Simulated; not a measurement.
# CdSi2: a trial structure relaxed, part 2 of 2

Aim: relax a trial structure of CdSi2 and see where it ends.

DFT PBE, scalar-relativistic, plane waves, PAW. Earlier steps stand in the parts before.

## Step 4: A further run, with the input changed

Input file input.yaml:

```yaml
crystal:
  lattice:
    - [0.0, 3.1768114597, 3.1768114597]
    - [3.1768114597, 0.0, 3.1768114597]
    - [3.1768114597, 3.1768114597, 0.0]
  atoms:
    - { symbol: Cd, position: [0.0, 0.0, 0.0] }
    - { symbol: Si, position: [0.25, 0.25, 0.25] }
    - { symbol: Si, position: [0.75, 0.75, 0.75] }
basis:
  ecutwfc: 420
kpoints:
  mp_grid: { grid: [10, 10, 10] }
hamiltonian:
  xc: pbe
scf:
  occupations: { method: tetrahedron_uncorrected }
  n_extra_bands: 8
  convergence: { dr2_threshold: 0.0001 }
output:
  forces: true
  eigenvalues: true
  stress: true
```

Started as:

```sh
$ dft run input.yaml --threads 1 --pin off --max-ram 2560MiB --backend cpu --events-out ev --progress --plain --runs-dir out
```

Output, cut to the lines that bear on the results:

```text
Warning: scf.convergence.dr2_threshold = 1e-4 eV is looser than this run's default, which is 1e-7 eV or tighter. The error in the forces grows as the threshold's square root, so leave the key out unless less accurate forces are enough
Warning: output.stress: scf.convergence.dr2_threshold = 1e-4 eV is looser than the 3e-10 eV advised for a printed stress (1e-10 eV for each atom of the cell: 3). What an SCF threshold leaves in a stress goes as its square root, and in the free energy as the threshold itself, and one [...]
Warning: RAYON_NUM_THREADS=1 ignored (pool sized by the plan → 1); use --threads N
scf.n_extra_bands = 8 over 14 filled bands (N_el = 28.0): the run solves 22 bands
[...]
Pseudopotentials: kind: paw
Pseudopotential: Cd, paw, valence charge 20, recommended cutoff 420 eV (normal), Cd.paw
Pseudopotential: Si, paw, valence charge 4, recommended cutoff 420 eV (normal), Si.paw
Functional definition: PBE
[...]
Crystal: 3 atoms, lattice volume = 64.122 Å³
Basis set: ecut = 420 eV, 1243 PW (Γ), exchange–correlation on 64×64×64 points (8 copies of the dense FFT grid, shifted against one another)
Bands: 22, of which v1, the nominal top of the filled ones, is band 14 counted from 1 (13 counted from 0)
Symmetry: 48 space group operations
Space group: Fm-3m (ITA 225), of the structure as read, at distance tolerance 4.0e-5 Å
k-points: 47 of 1000
[...]
SCF iter   1: F=—  HF=-9523.965655 eV  |F-HF|=—  |Δ(HF+E_count)|=         —  Δρ=1.09e-3  dr2=5.26e-4  ethr=1.77e-3  ⟨swp⟩=6.1  Hψ=5135  notcnv=0
[...]
SCF iter   6: F=-9523.966652 eV  HF=-9523.966652 eV  |F-HF|=1.24e-8  |Δ(HF+E_count)|=   3.23e-7  Δρ=9.76e-6  dr2=5.46e-8  ethr=1.62e-9  ⟨swp⟩=2.7  Hψ=3822  notcnv=0
[...]
SCF converged after 6 iterations
Free energy (F): -9523.966652 eV
[...]
E sigma→0 (E₀):  -9523.966652 eV
Entropy (-TS):   -0.000003 eV (-0.001 meV/atom)
Fermi energy:    8.987721 eV
[...]
--- Forces (eV/Å), atoms counted from 1 ---
  atom   1  Cd    -0.00000000     0.00000000     0.00000000
  atom   2  Si     0.00000000    -0.00000000    -0.00000000
  atom   3  Si     0.00000000    -0.00000000     0.00000000
[...]
--- Stress (GPa, compression-positive) ---
       -0.053332       0.000000       0.000000
        0.000000      -0.053332      -0.000000
       -0.000000       0.000000      -0.053332
  P = ⅓ Tr σ = -0.0533 GPa (-0.533 kbar)
--- Band table (eV; the first three rows and the last of 47) ---
[... band rows left out ...]
[...]
```

Run time: 2.6 s. Hardware: 1 thread of Arm Neoverse V2, shared host; peak memory 0.34 GiB.

## Step 5: Can this result be trusted?

The run converged and reported no error, with warnings (band table not solved further, force scf threshold loose, stress scf threshold loose). Its log warns: «scf.convergence.dr2_threshold = 1e-4 eV is looser than this run's default, which is 1e-7 eV or tighter. The error in the forces grows as the threshold's square root ...»

The threshold asked is loose, but the program put off the close and ended at dr2 = 5.5e-8, so little accuracy was lost here.

The way back: delete scf.convergence.dr2_threshold (the default then holds).

| run | ending | energy change | pressure (GPa) | gap (eV) | force (eV/Å) | cycles | time |
| --- | --- | --- | --- | --- | --- | --- | --- |
| step 3 | converged | 0 | 0.0 | 0.00 | 0.00 | - | 13 s |
| altered | converged | +4.1 meV/atom (σ→0) | -0.1 | 0.00 | 0.00 | 6 | 2.6 s |

Changing the smearing, band count and convergence setting moves the energy by +4.1 meV/atom (σ→0 values).

## Step 6: Second relaxation, mesh chosen anew

Input file input.yaml:

```yaml
crystal:
  lattice:
    - [0.0, 3.1768114597, 3.1768114597]
    - [3.1768114597, 0.0, 3.1768114597]
    - [3.1768114597, 3.1768114597, 0.0]
  atoms:
    - { symbol: Cd, position: [0.0, 0.0, 0.0] }
    - { symbol: Si, position: [0.25, 0.25, 0.25] }
    - { symbol: Si, position: [0.75, 0.75, 0.75] }
basis:
  ecutwfc: 420
kpoints:
  mp_grid: { grid: [12, 12, 12] }
hamiltonian:
  xc: pbe
scf:
  occupations: { method: gaussian, width: 0.1 }
output:
  forces: true
  stress: true
  eigenvalues: true
  write_density: true
  write_potential: true
  elf: true
  volumetric_format: npy
relax:
  adjacent_minimum: "off"
  f_tol: 0.01
  max_steps: 80
  cell: { stress_tol: 0.05 }
```

Started as:

```sh
$ dft run input.yaml --threads 1 --pin off --max-ram 2560MiB --backend cpu --events-out ev --progress --plain --runs-dir out
```

Output, cut to the lines that bear on the results:

```text
Warning: RAYON_NUM_THREADS=1 ignored (pool sized by the plan → 1); use --threads N
[...]
[... 4 set-up lines as earlier in the session ...]
[...]
Crystal: 3 atoms, lattice volume = 64.122 Å³
Basis set: ecut = 420 eV, 1243 PW (Γ), exchange–correlation on 64×64×64 points (8 copies of the dense FFT grid, shifted against one another)
Bands: 18, of which v1, the nominal top of the filled ones, is band 14 counted from 1 (13 counted from 0)
[... 2 set-up lines as earlier in the session ...]
k-points: 72 of 1728
[...]
SCF iter   1: F=—  HF=-9523.973427 eV  |F-HF|=—  |Δ(HF+E_count)|=         —  Δρ=1.16e-3  dr2=5.94e-4  ethr=1.77e-3  ⟨swp⟩=5.1  Hψ=6181  notcnv=0
[...]
  atom   3  Si     0.00000000    -0.00000000    -0.00000000
[...]
--- Stress (GPa, compression-positive) ---
        0.015480      -0.000000       0.000000
       -0.000000       0.015480      -0.000000
        0.000000      -0.000000       0.015480
  P = ⅓ Tr σ = 0.0155 GPa (0.155 kbar)
--- Band table (eV; the first three rows and the last of 72) ---
  k-point 0: bands = ["-94.1803", "-55.2245", "-55.2245", "-55.2245", "-2.0609", "-0.4162", "-0.4162", "-0.4162", "-0.0585", "-0.0585", "5.2569", "8.7266", "8.7266", "8.7266", "10.3621", "10.3621", "10.3621", "12.4027"]
[...]
--- Relaxed structure (1 steps of the walk, 1 accepted, 1 SCFs on fresh bases) ---
  F+E_penalty+E_count = -9523.97439965 eV   max|allowed force component| = 1.850e-17 eV/Å   (the final SCF, on the basis selected at the relaxed cell)
  cell:  # Å, volume = 64.1216 Å³
    - [0.0, 3.1768114597, 3.1768114597]
    - [3.1768114597, 0.0, 3.1768114597]
    - [3.1768114597, 3.1768114597, 0.0]
  atoms:
    - { symbol: Cd, position: [0.0, 0.0, 0.0] }
    - { symbol: Si, position: [0.25, 0.25, 0.25] }
    - { symbol: Si, position: [0.75, 0.75, 0.75] }
```

It took 7.9 s on 1 thread of Arm Neoverse V2, shared host; peak memory 0.38 GiB.

The steps of the relaxation:

| step | E - E(step 1) (eV/cell) | largest force component (eV/Å) | pressure (GPa) | volume (Å³) |
| --- | --- | --- | --- | --- |
| 1 | 0.0000 | 0.0000 | 0.02 | 64.12 |
| 2 | 0.0000 | 0.0000 | 0.02 | 64.12 |

Step 1 is the start. Step 2 repeats the geometry before it on a plane-wave basis chosen anew for that cell, so its energy need not be comparable with the rows above.

Lengths and angles in the start's conventional setting:

|  | before | after | change |
| --- | --- | --- | --- |
| a (Å) | 6.354 | 6.354 | 0.0 % |
| b (Å) | 6.354 | 6.354 | 0.0 % |
| c (Å) | 6.354 | 6.354 | 0.0 % |
| volume (Å³/atom) | 21.37 | 21.37 | 0.0 % |
| shortest distance (Å) | 2.751 | 2.751 | 0.0 % |
| space group (0.01 Å) | Fm-3m | Fm-3m | same |

Forces and stress were held to the start's 48 operations: a distortion of lower symmetry was not tested.

The maps below are laid out on this run's own conventional cell (a, b, c = 6.354, 6.354, 6.354 Å).

Density in a lattice plane of the grid's cell (edges 6.35 and 6.35 Å, at 0.250 of the third edge), which holds Si.

Values in e/Å³, 12 rows by 12 columns:
```
0.11 0.14 0.23 0.28 0.23 0.14 0.11 0.14 0.23 0.28 0.23 0.14
0.14 0.23 0.36 0.29 0.36 0.23 0.14 0.23 0.36 0.29 0.36 0.23
0.16 0.28 0.29 0.04 0.29 0.28 0.16 0.28 0.29 0.04 0.29 0.28
0.14 0.23 0.36 0.29 0.36 0.23 0.14 0.23 0.36 0.29 0.36 0.23
0.11 0.14 0.23 0.28 0.23 0.14 0.11 0.14 0.23 0.28 0.23 0.14
0.09 0.11 0.14 0.16 0.14 0.11 0.09 0.11 0.14 0.16 0.14 0.11
0.11 0.14 0.23 0.28 0.23 0.14 0.11 0.14 0.23 0.28 0.23 0.14
0.14 0.23 0.36 0.29 0.36 0.23 0.14 0.23 0.36 0.29 0.36 0.23
0.16 0.28 0.29 0.04 0.29 0.28 0.16 0.28 0.29 0.04 0.29 0.28
0.14 0.23 0.36 0.29 0.36 0.23 0.14 0.23 0.36 0.29 0.36 0.23
0.11 0.14 0.23 0.28 0.23 0.14 0.11 0.14 0.23 0.28 0.23 0.14
0.09 0.11 0.14 0.16 0.14 0.11 0.09 0.11 0.14 0.16 0.14 0.11
```
Columns run along the first of these edges and rows up along the second, over one cell in 12 and 12 even steps from the bottom left corner. Atoms in the plane (fractional): Si at (0.25, 0.25), Si at (0.75, 0.75), Si at (0.25, 0.75), Si at (0.75, 0.25).

ELF in the same plane.

Ten even steps from '0' (0.17) to '9' (0.77):
```
001356665310001356665310
124789998742124789998742
237998789973237998789973
358976667985358976667985
359966966995359966966995
358976667985358976667985
237998789973237998789973
124789998742124789998742
001356665310001356665310
000123332100000123332100
001356665310001356665310
124789998742124789998742
237998789973237998789973
358976667985358976667985
359966966995359966966995
358976667985358976667985
237998789973237998789973
124789998742124789998742
001356665310001356665310
000123332100000123332100
```
Columns run along the first of these edges and rows up along the second, over one cell in 24 and 20 even steps from the bottom left corner. Atoms in the plane (fractional): Si at (0.25, 0.25), Si at (0.75, 0.75), Si at (0.25, 0.75), Si at (0.75, 0.25).

Both are smooth fields of the valence electrons: close to the nuclei they are not physical.

Maxima of ELF outside the ion cores: 0.83 on the Si–Cd line, 0.9 Å from Si.

## Step 7: Outcome

What follows sums up all 2 parts. Changes of volume or cell count from the first structure of part 1.

| quantity | value |
| --- | --- |
| symmetry at the end (tolerance 0.05 Å) | space group Fm-3m (No. 225) |
| conventional cell | a = 6.354 Å, b = 6.354 Å, c = 6.354 Å, α = 90.00°, β = 90.00°, γ = 90.00° |
| volume | 21.37 Å³/atom |
| energy over the elements | +0.70 eV/atom |
| gap on the mesh | none (metal) |

**Reading.** The space group Fm-3m (No. 225) is kept, and the volume per atom shrinks by 5.3 % from the first guess. With a positive formation energy it can't be a ground state. No finished test with a distortion of lower symmetry is shown, so the end may be a saddle point.
